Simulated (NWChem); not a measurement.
C$_{3}$H$_{5}$F; SMILES FC1CC1

```xyz
9

F     -0.1765     1.4604     0.0000
C      0.4762     0.2535     0.0000
C     -0.1399    -0.8803    -0.7616
C     -0.1399    -0.8803     0.7616
H      1.5730     0.3837     0.0000
H      0.5178    -1.5764    -1.3053
H     -1.0993    -0.6662    -1.2576
H     -1.0993    -0.6662     1.2576
H      0.5178    -1.5764     1.3053
```
Atoms are numbered in this order, from 1.

Computed with NWChem. Pople sets run with spherical d functions. Geometry: optimised at PBE-D3(BJ)/def2-SVP.

For level TPSS/STO-3G:

- highest occupied level (eV) = -3.08
- orbital gap (eV) = 9.59
- dipole (D) = 0.66

**Question.** What are these values for level TPSS/6-31G*?

**Answer.** 
| Property | Value |
|---|---|
| highest occupied level (eV) | -6.33 |
| orbital gap (eV) | 8.07 |
| dipole (D) | 1.45 |
